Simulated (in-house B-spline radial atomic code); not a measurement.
# C⁺: excited configurations

Wanted: excitation energies of C⁺ as differences of total energies (ΔSCF).

Method: scalar-relativistic (spin-free one-electron X2C) SCAN, spin-polarised, spherical fractional occupations, Fermi nucleus, basis-set limit. Code: in-house B-spline radial atomic code version 1.

## 1. Starting point

| Quantity | Value |
| --- | --- |
| element | carbon (Z = 6) |
| charge | +1 |
| electrons | 5 |
| configuration | [He] 2s2 2p1 |
| Hamiltonian | scalar-relativistic (X2C) |
| nucleus | Fermi, rms radius 2.470 fm |

Outer shells as boxes (Hund's rule):

[He] 2s2 2p1
```
[He] core
2s [↑↓]
2p [↑ ][  ][  ]
```

Where spins are not typed, each open shell is filled with up spins first.

## 2. The reference configuration

Settings, as recorded:

```ini
Z = 6
electrons = 5.0
configuration = [He] 2s2 2p1
hamiltonian = x2c
method = scan,scan
spin_polarised = True
nucleus = fermi
rms_radius = 2.4702
mass_number = 12
atomic_mass = 12.0
speed_of_light = 137.035999084
```

The program writes no log. Results of the run, from its result record (rounded, main fields):

```text
{
  "status": "converged",
  "scf [iteration, energy, orbital gradient]": [
    [1, -37.3993254156, 0.0185],
    [2, -37.4003754045, 0.000494],
    [3, -37.400379395, 0.000274],
    [4, -37.4003804571, 0.000154],
    [5, -37.4003809019, 3.51e-05],
    [6, -37.4003809153, 3.73e-06],
    [7, -37.4003809157, 1.78e-06],
    [8, -37.4003809158, 1.05e-06],
    [9, -37.4003809158, 6.28e-07],
    [10, -37.4003809158, 3.63e-07],
    [11, -37.4003809158, 8.72e-08]
  ],
  "energy [hartree]": {"total": -37.4003809158, "kinetic": 37.325495119, "nuclear": -84.9143205551, "coulomb": 14.9928527862, "xc": -4.80440826586},
  "orbitals [hartree, bohr; first row names the columns]": [
    ["name", "occ", "eps", "<r>", "<r^2>", "<1/r>", "r_max"],
    ["1s up", 1.0, -10.750249, 0.26992, 0.098709, 5.6585, 0.17401],
    ["1s down", 1.0, -10.725201, 0.26909, 0.097992, 5.6699, 0.17382],
    ["2s up", 1.0, -1.0092266, 1.4507, 2.4987, 0.98983, 1.167],
    ["2s down", 1.0, -0.91682202, 1.4844, 2.6231, 0.96334, 1.1867],
    ["2p up", 1.0, -0.65311078, 1.4862, 2.7487, 0.88083, 1.1127]
  ],
  "sum_r [bohr^k]": {"-1": 14.16238, "1": 4.960283, "2": 8.067247}
}
```

It took 0.23 s on 1 thread, shared host.

Meta-GGA runs start from a PBE run whose iterations are not counted.

## 3. [He] 2s2 3s1

The settings differ from step 2 so:

```diff
@@ -2,3 +2,3 @@
 electrons = 5.0
-configuration = [He] 2s2 2p1
+configuration = [He] 2s2 3s1
 hamiltonian = x2c
```

Results of the run:

```text
{
  "status": "converged",
  "iterations": 15,
  "energy [hartree]": {"total": -36.8760219117, "kinetic": 36.8143722008, "nuclear": -82.4448031431, "coulomb": 13.2890416062, "xc": -4.53463257563},
  "orbitals [hartree, bohr; first row names the columns]": [
    ["name", "occ", "eps", "<r>"],
    ["1s up", 1.0, -11.188317, 0.26901],
    ["1s down", 1.0, -11.183814, 0.26904],
    ["2s up", 1.0, -1.2295862, 1.3731],
    ["2s down", 1.0, -1.2241668, 1.3857],
    ["3s up", 1.0, -0.29948816, 4.1437]
  ],
  "sum_r [bohr^k]": {"-1": 13.75093, "1": 7.440504, "2": 24.0384},
  "energy_minus_base [hartree]": 0.524359004
}
```

Run time: 0.13 s. Hardware: 1 thread, shared host.

energy_minus_base is the energy less that of the reference run.

## 4. [He] 2s2 3p1

The settings differ from step 3 so:

```diff
@@ -2,3 +2,3 @@
 electrons = 5.0
-configuration = [He] 2s2 3s1
+configuration = [He] 2s2 3p1
 hamiltonian = x2c
```

Results of the run:

```text
{
  "status": "converged",
  "iterations": 10,
  "energy [hartree]": {"total": -36.8041088856, "kinetic": 36.7433689617, "nuclear": -82.2199593251, "coulomb": 13.1829013492, "xc": -4.51041987136},
  "orbitals [hartree, bohr; first row names the columns]": [
    ["name", "occ", "eps", "<r>"],
    ["1s up", 1.0, -11.212527, 0.2691],
    ["1s down", 1.0, -11.207841, 0.26897],
    ["2s up", 1.0, -1.252207, 1.3716],
    ["2s down", 1.0, -1.2466677, 1.38],
    ["3p up", 1.0, -0.23454843, 4.6398]
  ],
  "sum_r [bohr^k]": {"-1": 13.71342, "1": 7.929491, "2": 29.0849},
  "energy_minus_base [hartree]": 0.59627203
}
```

It took 0.14 s on 1 thread, shared host.

## 5. Run with [He] 2s2 3d1

The settings differ from step 4 so:

```diff
@@ -2,3 +2,3 @@
 electrons = 5.0
-configuration = [He] 2s2 3p1
+configuration = [He] 2s2 3d1
 hamiltonian = x2c
```

Results of the run:

```text
{
  "status": "converged",
  "iterations": 10,
  "energy [hartree]": {"total": -36.7334757255, "kinetic": 36.6722798759, "nuclear": -81.9919355227, "coulomb": 13.0739436701, "xc": -4.48776374891},
  "orbitals [hartree, bohr; first row names the columns]": [
    ["name", "occ", "eps", "<r>"],
    ["1s up", 1.0, -11.246116, 0.26889],
    ["1s down", 1.0, -11.246401, 0.26891],
    ["2s up", 1.0, -1.2664134, 1.3793],
    ["2s down", 1.0, -1.2606017, 1.3724],
    ["3d up", 1.0, -0.16132217, 4.9172]
  ],
  "sum_r [bohr^k]": {"-1": 13.67542, "1": 8.206692, "2": 32.7376},
  "energy_minus_base [hartree]": 0.66690519
}
```

It took 0.14 s on 1 thread, shared host.

## 6. Configuration 1s2 2s2 3p1,0

In configurations, two counts after a shell (as in p1,2) give the electrons with spin up and with spin down.

The settings differ from step 5 so:

```diff
@@ -2,3 +2,3 @@
 electrons = 5.0
-configuration = [He] 2s2 3d1
+configuration = 1s2 2s2 3p1,0
 hamiltonian = x2c
```

Results of the run:

```text
{
  "status": "converged",
  "iterations": 10,
  "energy [hartree]": {"total": -36.8041088856, "kinetic": 36.7433689617, "nuclear": -82.2199593251, "coulomb": 13.1829013492, "xc": -4.51041987136},
  "orbitals [hartree, bohr; first row names the columns]": [
    ["name", "occ", "eps", "<r>"],
    ["1s up", 1.0, -11.212527, 0.2691],
    ["1s down", 1.0, -11.207841, 0.26897],
    ["2s up", 1.0, -1.252207, 1.3716],
    ["2s down", 1.0, -1.2466677, 1.38],
    ["3p up", 1.0, -0.23454843, 4.6398]
  ],
  "sum_r [bohr^k]": {"-1": 13.71342, "1": 7.929491, "2": 29.0849},
  "energy_minus_base [hartree]": 0.59627203
}
```

Wall time 0.14 s (1 thread, shared host).

## 7. Configuration 1s2 2s2 3d0,1

The settings differ from step 6 so:

```diff
@@ -2,3 +2,3 @@
 electrons = 5.0
-configuration = 1s2 2s2 3p1,0
+configuration = 1s2 2s2 3d0,1
 hamiltonian = x2c
```

Results of the run:

```text
{
  "status": "converged",
  "iterations": 10,
  "energy [hartree]": {"total": -36.7334757255, "kinetic": 36.6722798759, "nuclear": -81.9919355227, "coulomb": 13.0739436701, "xc": -4.48776374891},
  "orbitals [hartree, bohr; first row names the columns]": [
    ["name", "occ", "eps", "<r>"],
    ["1s up", 1.0, -11.246401, 0.26891],
    ["1s down", 1.0, -11.246116, 0.26889],
    ["2s up", 1.0, -1.2606017, 1.3724],
    ["2s down", 1.0, -1.2664134, 1.3793],
    ["3d down", 1.0, -0.16132217, 4.9172]
  ],
  "sum_r [bohr^k]": {"-1": 13.67542, "1": 8.206692, "2": 32.7376},
  "energy_minus_base [hartree]": 0.66690519
}
```

It took 0.14 s on 1 thread, shared host.

## 8. The excitation energies

| net move | configuration | 2|M_S|+1 | energy above the reference (eV) | largest <r> (bohr) |
| --- | --- | --- | --- | --- |
| 2p → 3s | [He] 2s2 3s1 | 2 | 14.269 | 4.14 |
| 2p → 3p | [He] 2s2 3p1 | 2 | 16.225 | 4.64 |
| 2p → 3p, spins typed | 1s2 2s2 3p1,0 | 2 | 16.225 | 4.64 |
| 2p → 3d | [He] 2s2 3d1 | 2 | 18.147 | 4.92 |
| 2p → 3d, spins typed | 1s2 2s2 3d0,1 | 2 | 18.147 | 4.92 |

What this shows: The energies run from 14.269 eV (2p → 3s) to 18.147 eV (2p → 3d, spins typed). These are spherical averages at the typed spins, not spectroscopic levels.

Members of this set that are not shown: 6 did not converge.
